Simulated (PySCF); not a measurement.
# [Ra(NH3)2]2+: structure and properties

What shape and bonds does [Ra(NH3)2]2+ have? It is relaxed from a template within its point group. The structure is generated, not taken from experiment.

Program: PySCF 2.14.0. Level of theory: PBE0, Ra CRENBL with ECP78, N def2-SVP, H def2-SVP; scalar-relativistic core potentials, no spin–orbit coupling. These are calculated values, not measurements.

### Step 1. The system as given

9 atoms, charge 2, spin multiplicity 1.

Bond lengths: Ra1–N2 2.890 Å, Ra1–N6 2.890 Å, N2–H3 1.020 Å, N2–H4 1.020 Å, N2–H5 1.020 Å, N6–H7 1.020 Å, N6–H8 1.020 Å, N6–H9 1.020 Å. Angles: N2–Ra1–N6 180.0°, Ra1–N2–H3 113.0°, Ra1–N2–H4 113.0°, Ra1–N2–H5 113.0°, H3–N2–H4 105.8°, H3–N2–H5 105.8°, H4–N2–H5 105.8°, Ra1–N6–H7 113.0°, Ra1–N6–H8 113.0°, Ra1–N6–H9 113.0°, H7–N6–H8 105.8°, H7–N6–H9 105.8°, H8–N6–H9 105.8°.

Geometry (Å):

```xyz
9
H6N2Ra
Ra    0.0000    0.0000    0.0000
N     0.0000    0.0000    2.8900
H     0.8133    0.4696    3.2880
H    -0.8133    0.4696    3.2880
H     0.0000   -0.9392    3.2880
N     0.0000    0.0000   -2.8900
H     0.8133   -0.4696   -3.2880
H    -0.8133   -0.4696   -3.2880
H     0.0000    0.9392   -3.2880
```

Formal oxidation states: Ra +2.

### Step 2. SCF at the start, singlet

Contents of run.py (the lines that set the calculation):

```python
mol = gto.M(atom='''
Ra     0.00000     0.00000     0.00000
N      0.00000     0.00000     2.89000
H      0.81330     0.46960     3.28800
H     -0.81330     0.46960     3.28800
H      0.00000    -0.93920     3.28800
N      0.00000     0.00000    -2.89000
H      0.81330    -0.46960    -3.28800
H     -0.81330    -0.46960    -3.28800
H      0.00000     0.93920    -3.28800''',
    basis={'Ra': 'CRENBL', 'N': 'def2-SVP', 'H': 'def2-SVP'},
    ecp={'Ra': 'CRENBL'},
    charge=2, spin=0)
mf = dft.RKS(mol, xc='PBE0')
mf.grids.atom_grid = (50, 194)
mf = mf.density_fit()  # fitting sets: Ra AutoAux, N def2-universal-JKFIT, H def2-universal-JKFIT
mf.conv_tol = 1e-08; mf.max_cycle = 55
mf.kernel(dm0)  # dm0: free metal ions and neutral atoms
```

The run is started by

```bash
> OMP_NUM_THREADS=2 python run.py
```

Log:

```text
init E= -136.257339022085
  HOMO = -0.706399017481695  LUMO = -0.415458207416151  gap/eV = 7.91690
cycle= 1 E= -136.452829654035  delta_E= -0.195  |g|= 0.595  |ddm|= 3.43
  HOMO = -0.524364933712366  LUMO = -0.34202849991142  gap/eV = 4.96163
cycle= 2 E= -136.425392360023  delta_E= 0.0274  |g|= 0.696  |ddm|=  1.5
  HOMO = -0.624810040858586  LUMO = -0.353345874362807  gap/eV = 7.38692
cycle= 3 E= -136.530191276164  delta_E= -0.105  |g|= 0.0546  |ddm|= 1.25
  HOMO = -0.621979722269842  LUMO = -0.357786292257295  gap/eV = 7.18907
cycle= 4 E= -136.530882825979  delta_E= -0.000692  |g|= 0.00233  |ddm|= 0.203
  HOMO = -0.622048747807728  LUMO = -0.357852245235765  gap/eV = 7.18915
cycle= 5 E= -136.530883849719  delta_E= -1.02e-06  |g|= 0.000459  |ddm|= 0.00619
  HOMO = -0.62213586389773  LUMO = -0.357838607683997  gap/eV = 7.19189
cycle= 6 E= -136.530883896688  delta_E= -4.7e-08  |g|= 2.89e-05  |ddm|= 0.000875
  HOMO = -0.622139487417618  LUMO = -0.357844765861303  gap/eV = 7.19183
cycle= 7 E= -136.530883896936  delta_E= -2.47e-10  |g|= 2.48e-06  |ddm|= 0.000219
  HOMO = -0.622139292615421  LUMO = -0.357844343725196  gap/eV = 7.19183
Extra cycle  E= -136.530883896938  delta_E= -2.16e-12  |g|= 6.3e-07  |ddm|= 2.08e-05
converged SCF energy = -136.530883896938
```

Run time: 2.6 s. Hardware: 2 threads of Arm Neoverse V1, shared host; peak memory 0.55 GiB.

It gives: E = -136.530884 Eh, HOMO -16.93 eV, LUMO -9.74 eV, Mulliken charge on Ra1 +1.66 e. 

### Step 3. Relaxation, singlet

Steps are kept in the start's point group, D3d.

Contents of run.py (the lines that set the calculation):

```python
mol = gto.M(atom='''
Ra     0.00000     0.00000     0.00000
N      0.00000     0.00000     2.89000
H      0.81334     0.46958     3.28800
H     -0.81334     0.46958     3.28800
H      0.00000    -0.93916     3.28800
N      0.00000     0.00000    -2.89000
H      0.81334    -0.46958    -3.28800
H     -0.81334    -0.46958    -3.28800
H      0.00000     0.93916    -3.28800''',
    basis={'Ra': 'CRENBL', 'N': 'def2-SVP', 'H': 'def2-SVP'},
    ecp={'Ra': 'CRENBL'},
    charge=2, spin=0)
mf = dft.RKS(mol, xc='PBE0')
mf.grids.atom_grid = (50, 194)
mf = mf.density_fit()  # fitting sets: Ra AutoAux, N def2-universal-JKFIT, H def2-universal-JKFIT
mf.conv_tol = 1e-08; mf.max_cycle = 55
mf.kernel(dm0)  # dm0: an SCF of this state at this start
# quasi-Newton relaxation in Cartesian coordinates to a largest gradient under 0.00045 Eh/bohr, steps kept in the point group
```

The run is started by

```bash
> OMP_NUM_THREADS=2 python run.py
```

The driver keeps no SCF log for this step, only its results.

Wall time 18 s (2 threads of Arm Neoverse V1, shared host).

Step by step:

| step | energy from step 1 (eV) | largest force component (eV/Å) |
| --- | --- | --- |
| 1 | 0.0000 | 0.7024 |
| 2 | -0.0250 | 0.2690 |
| 3 | -0.0359 | 0.1487 |
| 4 | -0.0373 | 0.1155 |
| 5 | -0.0399 | 0.0044 |

Close pairs (by a distance rule), those that changed most:

| bond | before (Å) | after (Å) | change (Å) |
| --- | --- | --- | --- |
| Ra1–N2 | 2.890 | 2.923 | +0.033 |
| Ra1–N6 | 2.890 | 2.923 | +0.033 |
| N2–H5 | 1.020 | 1.027 | +0.007 |
| N6–H9 | 1.020 | 1.027 | +0.007 |
| N2–H3 | 1.020 | 1.027 | +0.007 |
| N2–H4 | 1.020 | 1.027 | +0.007 |
| N6–H7 | 1.020 | 1.027 | +0.007 |
| N6–H8 | 1.020 | 1.027 | +0.007 |

It ends in D3d at E = -136.532351 Eh.

| atom | x (Å) | y (Å) | z (Å) |
| --- | --- | --- | --- |
| Ra1 | 0.00000 | 0.00000 | 0.00000 |
| N2 | 0.00000 | 0.00000 | 2.92255 |
| H3 | 0.80355 | 0.46393 | 3.36255 |
| H4 | -0.80355 | 0.46393 | 3.36255 |
| H5 | 0.00000 | -0.92786 | 3.36255 |
| N6 | 0.00000 | 0.00000 | -2.92255 |
| H7 | 0.80355 | -0.46393 | -3.36255 |
| H8 | -0.80355 | -0.46393 | -3.36255 |
| H9 | 0.00000 | 0.92786 | -3.36255 |

### Step 4. Frequencies and infrared intensities

Contents of run.py (the lines that set the calculation):

```python
mol = gto.M(atom='''
Ra     0.00000     0.00000     0.00000
N      0.00000     0.00000     2.92255
H      0.80355     0.46393     3.36255
H     -0.80355     0.46393     3.36255
H      0.00000    -0.92786     3.36255
N      0.00000     0.00000    -2.92255
H      0.80355    -0.46393    -3.36255
H     -0.80355    -0.46393    -3.36255
H      0.00000     0.92786    -3.36255''',
    basis={'Ra': 'CRENBL', 'N': 'def2-SVP', 'H': 'def2-SVP'},
    ecp={'Ra': 'CRENBL'},
    charge=2, spin=0)
mf = dft.RKS(mol, xc='PBE0')
mf.grids.atom_grid = (50, 194)
mf = mf.density_fit()  # fitting sets: Ra AutoAux, N def2-universal-JKFIT, H def2-universal-JKFIT
mf.conv_tol = 1e-10; mf.max_cycle = 55
mf.kernel(dm0)  # dm0: the density of the relaxed state
# Hessian and dipole derivatives by central differences of gradients, 0.02 bohr
```

The run is started by

```bash
> OMP_NUM_THREADS=2 python run.py
```

The driver keeps no SCF log for this step, only its results.

Run time: 45 s. Hardware: 2 threads of Arm Neoverse V1, shared host.

Point group D3d; negative numbers are unstable modes, and those under 60 cm⁻¹ are near the numerical noise:

| cm⁻¹ | km/mol | symmetry |
| --- | --- | --- |
| -44 | 2.7 | eu |
| -44 | 2.7 | eu |
| 34 | 0.0 | a1u |
| 231 | 15.8 | a2u |
| 239 | 0.0 | a1g |
| 500 | 142.6 | eu |
| 500 | 142.6 | eu |
| 516 | 0.0 | eg |
| 516 | 0.0 | eg |
| 1331 | 263.6 | a2u |
| 1331 | 0.0 | a1g |
| 1651 | 58.9 | eu |
| 1651 | 58.9 | eu |
| 1659 | 0.0 | eg |
| 1659 | 0.0 | eg |
| 3453 | 104.7 | a2u |
| 3454 | 0.0 | a1g |
| 3543 | 0.0 | eg |
| 3543 | 0.0 | eg |
| 3543 | 123.7 | eu |
| 3543 | 123.7 | eu |

### Step 5. Displaced along the imaginary mode

Steps are kept in the start's point group, Cs.

Contents of run.py (the lines that set the calculation):

```python
mol = gto.M(atom='''
Ra     0.00000    -0.03231     0.00000
N     -0.00328     0.20881     2.92255
H      0.79981     0.70466     3.32976
H     -0.80728     0.70466     3.32796
H     -0.00385    -0.68714     3.42993
N      0.00328     0.20881    -2.92254
H      0.80737    -0.22320    -3.39533
H     -0.79975    -0.22320    -3.39713
H      0.00370     1.16858    -3.29516''',
    basis={'Ra': 'CRENBL', 'N': 'def2-SVP', 'H': 'def2-SVP'},
    ecp={'Ra': 'CRENBL'},
    charge=2, spin=0)
mf = dft.RKS(mol, xc='PBE0')
mf.grids.atom_grid = (50, 194)
mf = mf.density_fit()  # fitting sets: Ra AutoAux, N def2-universal-JKFIT, H def2-universal-JKFIT
mf.conv_tol = 1e-08; mf.max_cycle = 55
mf.kernel(dm0)  # dm0: an SCF of this state at this start
# quasi-Newton relaxation in Cartesian coordinates to a largest gradient under 0.00045 Eh/bohr, steps kept in the point group
```

The run is started by

```bash
> OMP_NUM_THREADS=2 python run.py
```

No log is kept here; the results follow.

Run time: 97 s. Hardware: 2 threads of Arm Neoverse V1, shared host.

Relaxation path:

| step | energy from step 1 (eV) | largest force component (eV/Å) |
| --- | --- | --- |
| 1 | 0.0000 | 0.1077 |
| 2 | -0.0010 | 0.0415 |
| 3 | -0.0021 | 0.0796 |
| 4 | -0.0106 | 0.2898 |
| 5 | -0.0253 | 0.3131 |
| 6 | -0.0496 | 0.2067 |
| 7 | -0.0680 | 0.1284 |
| 8 | -0.0731 | 0.2104 |
| 9 | -0.0823 | 0.1517 |
| 10 | -0.0984 | 0.1161 |
| 11 | -0.1075 | 0.1758 |
| 12 | -0.1116 | 0.2087 |
| 13 | -0.1137 | 0.2569 |
| 14 | -0.1166 | 0.1852 |
| 15 | -0.1208 | 0.1656 |
| 16 | -0.1257 | 0.1288 |
| 17 | -0.1276 | 0.1079 |
| 18 | -0.1280 | 0.0755 |
| 19 | -0.1284 | 0.0410 |
| 20 | -0.1284 | 0.0171 |

Distances of close pairs at the start and the end, largest changes first:

| bond | before (Å) | after (Å) | change (Å) |
| --- | --- | --- | --- |
| Ra1–N6 | 2.932 | 2.867 | -0.065 |
| Ra1–N2 | 2.932 | 2.868 | -0.064 |
| N6–H9 | 1.030 | 1.027 | -0.002 |
| N2–H5 | 1.030 | 1.028 | -0.002 |
| N2–H4 | 1.028 | 1.027 | -0.001 |
| N2–H3 | 1.028 | 1.027 | -0.001 |
| N6–H7 | 1.028 | 1.027 | -0.001 |
| N6–H8 | 1.028 | 1.027 | -0.001 |

It ends in Cs at E = -136.537262 Eh.

| atom | x (Å) | y (Å) | z (Å) |
| --- | --- | --- | --- |
| Ra1 | 0.0000 | -1.4950 | -0.0002 |
| N2 | -0.0026 | 0.2226 | 2.2965 |
| H3 | 0.8020 | 0.8555 | 2.3784 |
| H4 | -0.8073 | 0.8555 | 2.3766 |
| H5 | -0.0036 | -0.2711 | 3.1979 |
| N6 | 0.0026 | 0.2221 | -2.2963 |
| H7 | 0.8076 | 0.1044 | -2.9237 |
| H8 | -0.8011 | 0.1044 | -2.9255 |
| H9 | 0.0024 | 1.2311 | -2.1038 |

### Step 6. The relaxed geometry turned into its symmetry frame

Contents of run.py (the lines that set the calculation):

```python
mol = gto.M(atom='''
Ra     0.00000    -0.23086    -0.00004
N     -0.00258     1.48682     2.29668
H      0.80200     2.11974     2.37856
H     -0.80734     2.11973     2.37676
H     -0.00359     0.99310     3.19807
N      0.00258     1.48633    -2.29613
H      0.80761     1.36863    -2.92357
H     -0.80105     1.36863    -2.92538
H      0.00236     2.49526    -2.10364''',
    basis={'Ra': 'CRENBL', 'N': 'def2-SVP', 'H': 'def2-SVP'},
    ecp={'Ra': 'CRENBL'},
    charge=2, spin=0)
mf = dft.RKS(mol, xc='PBE0')
mf.grids.atom_grid = (50, 194)
mf = mf.density_fit()  # fitting sets: Ra AutoAux, N def2-universal-JKFIT, H def2-universal-JKFIT
mf.conv_tol = 1e-08; mf.max_cycle = 55
mf.kernel(dm0)  # dm0: free metal ions and neutral atoms
```

The run is started by

```bash
> OMP_NUM_THREADS=2 python run.py
```

Log:

```text
init E= -136.239329386211
  HOMO = -0.727549990662848  LUMO = -0.409387161792232  gap/eV = 8.65765
cycle= 1 E= -136.45596818573  delta_E= -0.217  |g|= 0.603  |ddm|= 3.31
  HOMO = -0.549737257261308  LUMO = -0.331456624506679  gap/eV = 5.93972
cycle= 2 E= -136.420437368302  delta_E= 0.0355  |g|= 0.727  |ddm|=  1.9
  HOMO = -0.6529709882953  LUMO = -0.343580248082207  gap/eV = 8.41895
cycle= 3 E= -136.536423202756  delta_E= -0.116  |g|= 0.0594  |ddm|= 1.64
  HOMO = -0.649727440918623  LUMO = -0.348155475951216  gap/eV = 8.20619
cycle= 4 E= -136.537258209869  delta_E= -0.000835  |g|= 0.00377  |ddm|= 0.223
  HOMO = -0.649602655703042  LUMO = -0.348286866389277  gap/eV = 8.19922
cycle= 5 E= -136.537260951942  delta_E= -2.74e-06  |g|= 0.00163  |ddm|= 0.00819
  HOMO = -0.6497371049694  LUMO = -0.348259379238637  gap/eV = 8.20363
cycle= 6 E= -136.5372616789  delta_E= -7.27e-07  |g|= 0.000223  |ddm|= 0.00246
  HOMO = -0.649771340005977  LUMO = -0.348257818906447  gap/eV = 8.20460
cycle= 7 E= -136.537261690374  delta_E= -1.15e-08  |g|= 1.93e-05  |ddm|= 0.000341
  HOMO = -0.649772175991773  LUMO = -0.348259365010229  gap/eV = 8.20458
cycle= 8 E= -136.537261690456  delta_E= -8.18e-11  |g|= 6.74e-06  |ddm|= 6.18e-05
  HOMO = -0.64977196034535  LUMO = -0.348259424146725  gap/eV = 8.20457
Extra cycle  E= -136.53726169045  delta_E= 5.63e-12  |g|= 8.57e-06  |ddm|= 2.18e-05
converged SCF energy = -136.53726169045
```

Run time: 2.1 s. Hardware: 2 threads of Arm Neoverse V1, shared host.

Result: E = -136.537262 Eh, HOMO -17.68 eV, LUMO -9.48 eV, Mulliken charge on Ra1 +1.65 e. 

### Step 7. Harmonic vibrations

run.py (the lines that set the calculation), as its differences from that of step 6:

```diff
@@ -16,3 +16,4 @@
 mf = mf.density_fit()  # fitting sets: Ra AutoAux, N def2-universal-JKFIT, H def2-universal-JKFIT
-mf.conv_tol = 1e-08; mf.max_cycle = 55
-mf.kernel(dm0)  # dm0: free metal ions and neutral atoms
+mf.conv_tol = 1e-10; mf.max_cycle = 55
+mf.kernel(dm0)  # dm0: the density of the relaxed state
+# Hessian and dipole derivatives by central differences of gradients, 0.02 bohr
```

The run is started by

```bash
> OMP_NUM_THREADS=2 python run.py
```

No log is kept here; the results follow.

Run time: 2 min. Hardware: 2 threads of Arm Neoverse V1, shared host.

Point group Cs; negative numbers are unstable modes, and those under 60 cm⁻¹ are near the numerical noise:

| cm⁻¹ | km/mol | symmetry |
| --- | --- | --- |
| -19 | 0.1 | a'' |
| 38 | 3.0 | a' |
| 84 | 0.0 | a'' |
| 248 | 7.1 | a' |
| 249 | 2.5 | a' |
| 514 | 48.8 | a' |
| 519 | 0.6 | a'' |
| 529 | 131.5 | a'' |
| 539 | 82.3 | a' |
| 1334 | 163.0 | a' |
| 1336 | 84.5 | a' |
| 1647 | 38.3 | a' |
| 1648 | 58.1 | a'' |
| 1649 | 23.6 | a' |
| 1650 | 4.5 | a'' |
| 3449 | 77.4 | a' |
| 3450 | 38.0 | a' |
| 3537 | 65.2 | a'' |
| 3538 | 64.2 | a' |
| 3540 | 66.7 | a' |
| 3543 | 67.4 | a'' |

### Step 8. Charges, bond orders and levels

Contents of run.py (the lines that set the calculation):

```python
mol = gto.M(atom='''
Ra     0.00000    -1.49505    -0.00018
N     -0.00258     0.22263     2.29654
H      0.80200     0.85554     2.37842
H     -0.80734     0.85554     2.37661
H     -0.00359    -0.27109     3.19793
N      0.00258     0.22214    -2.29627
H      0.80761     0.10444    -2.92372
H     -0.80105     0.10444    -2.92552
H      0.00236     1.23107    -2.10378''',
    basis={'Ra': 'CRENBL', 'N': 'def2-SVP', 'H': 'def2-SVP'},
    ecp={'Ra': 'CRENBL'},
    charge=2, spin=0)
mf = dft.RKS(mol, xc='PBE0')
mf.grids.atom_grid = (75, 302)
mf = mf.density_fit()  # fitting sets: Ra AutoAux, N def2-universal-JKFIT, H def2-universal-JKFIT
mf.conv_tol = 1e-09; mf.max_cycle = 55
mf.kernel(dm0)  # dm0: the density of the relaxed state
```

The run is started by

```bash
> OMP_NUM_THREADS=2 python run.py
```

Log:

```text
init E= -136.537274383936
  HOMO = -0.64978071068026  LUMO = -0.348266352753765  gap/eV = 8.20462
cycle= 1 E= -136.537274447309  delta_E= -6.34e-08  |g|= 5.04e-05  |ddm|= 0.000745
  HOMO = -0.649784278792354  LUMO = -0.348267783005728  gap/eV = 8.20468
cycle= 2 E= -136.537274447656  delta_E= -3.47e-10  |g|= 3.97e-05  |ddm|= 0.000136
  HOMO = -0.649782503320571  LUMO = -0.348267403535214  gap/eV = 8.20464
cycle= 3 E= -136.537274447963  delta_E= -3.07e-10  |g|= 1.29e-05  |ddm|= 6.6e-05
  HOMO = -0.649783670811748  LUMO = -0.348267380500905  gap/eV = 8.20468
Extra cycle  E= -136.537274447935  delta_E= 2.71e-11  |g|= 1.72e-05  |ddm|= 4.35e-05
converged SCF energy = -136.537274447935
```

Run time: 14 s. Hardware: 2 threads of Arm Neoverse V1, shared host.

It gives: E = -136.537274 Eh, HOMO -17.68 eV, LUMO -9.48 eV, Mulliken charge on Ra1 +1.65 e, largest force component 0.017 eV/Å. 

Löwdin charges:

| atom | value (e) |
| --- | --- |
| Ra1 | 1.53 |
| N2 | -0.12 |
| H3 | 0.12 |
| H4 | 0.12 |
| H5 | 0.12 |
| N6 | -0.12 |
| H7 | 0.12 |
| H8 | 0.12 |
| H9 | 0.12 |

Mulliken charges: Ra1 +1.65, N2 -0.40, H3 +0.19, H4 +0.19, H5 +0.19, N6 -0.40, H7 +0.19, H8 +0.19, H9 +0.19 e.

Contacts (the nearest donor of each ligand) and Mayer bond orders:

| contact | distance (Å) | bond order |
| --- | --- | --- |
| Ra1–N2 (NH3) | 2.868 | 0.30 |
| Ra1–N6 (NH3) | 2.867 | 0.30 |

Mulliken populations of Ra1 outside the core potential: s 2.09, p 6.06, d 0.20.

The fields below are evaluated on a grid from the run's orbitals.

Frontier orbitals at PBE0, with the share of their density that lies nearest to each atom:

| orbital | energy (eV) | lies on |
| --- | --- | --- |
| HOMO | -17.68 | N2, N6 about 36 % each; Ra1 6 % |
| LUMO | -9.48 | Ra1 73 % |

ELF in a plane through or near 5 of the atoms.

Values, 10 rows by 14 columns:
```
0.00 0.00 0.00 0.00 0.00 0.00 0.00 0.00 0.00 0.00 0.00 0.00 0.00 0.00
0.00 0.00 0.00 0.00 0.00 0.00 0.00 0.00 0.00 0.00 0.00 0.00 0.00 0.00
0.00 0.00 0.00 0.00 0.07 0.01 0.00 0.00 0.00 0.00 0.00 0.00 0.00 0.00
0.00 0.00 0.00 0.25 0.97 0.90 0.01 0.00 0.01 0.05 0.07 0.01 0.00 0.00
0.00 0.00 0.03 0.30 0.92 0.74 0.04 0.00 0.24 0.59 0.62 0.11 0.00 0.00
0.00 0.00 0.04 0.55 0.42 0.88 0.12 0.39 0.36 0.77 0.81 0.96 0.28 0.00
0.00 0.00 0.01 0.08 0.56 0.20 0.85 0.71 0.54 0.52 0.71 0.95 0.11 0.00
0.00 0.00 0.00 0.00 0.02 0.47 0.75 0.18 0.87 0.06 0.02 0.05 0.00 0.00
0.00 0.00 0.00 0.00 0.00 0.35 0.74 0.79 0.61 0.08 0.00 0.00 0.00 0.00
0.00 0.00 0.00 0.00 0.00 0.01 0.06 0.08 0.03 0.00 0.00 0.00 0.00 0.00
```
The map spans 11.6 Å across and 8.6 Å up, centred on the molecule. Atoms in the plane (x, y in Å): Ra1 (0.0, -1.7), N2 (2.3, 0.0), H5 (3.2, -0.5), N6 (-2.3, 0.0), H9 (-2.1, 1.0).

On the surface of density 0.002 e/bohr³ the electrostatic potential runs from 7.72 to 12.95 V.

### Step 9. Results

| quantity | value |
| --- | --- |
| state and point group | singlet, Cs |
| first geometry: modes | -44 to 3543 cm⁻¹, 2 unstable |
| first geometry: strongest infrared line | 500 cm⁻¹ (285 km/mol) |
| modes | -19 to 3543 cm⁻¹, none unstable |
| strongest infrared line | 1334 cm⁻¹ (163 km/mol) |
| zero-point energy | 2.048 eV |
| metal–ligand contacts | 2.87 Å |
| frontier levels | HOMO -17.68 eV, LUMO -9.48 eV |
| dipole about the centre of mass | 3.01 D |
| mean polarisability | 5.6 Å³ |

In words: All modes are real within the noise of the softest ones, so a minimum is likely but not shown. The metal carries +1.53 e by Löwdin's partition against a formal +2, and bond orders to the nearest donors reach 0.30: mostly ionic bonding. Leaving the first, D3d structure gained 0.13 eV and gave Cs. One start shape was tried, so another isomer may lie lower. The bases are small and lack diffuse functions. Spin–orbit coupling is left out.
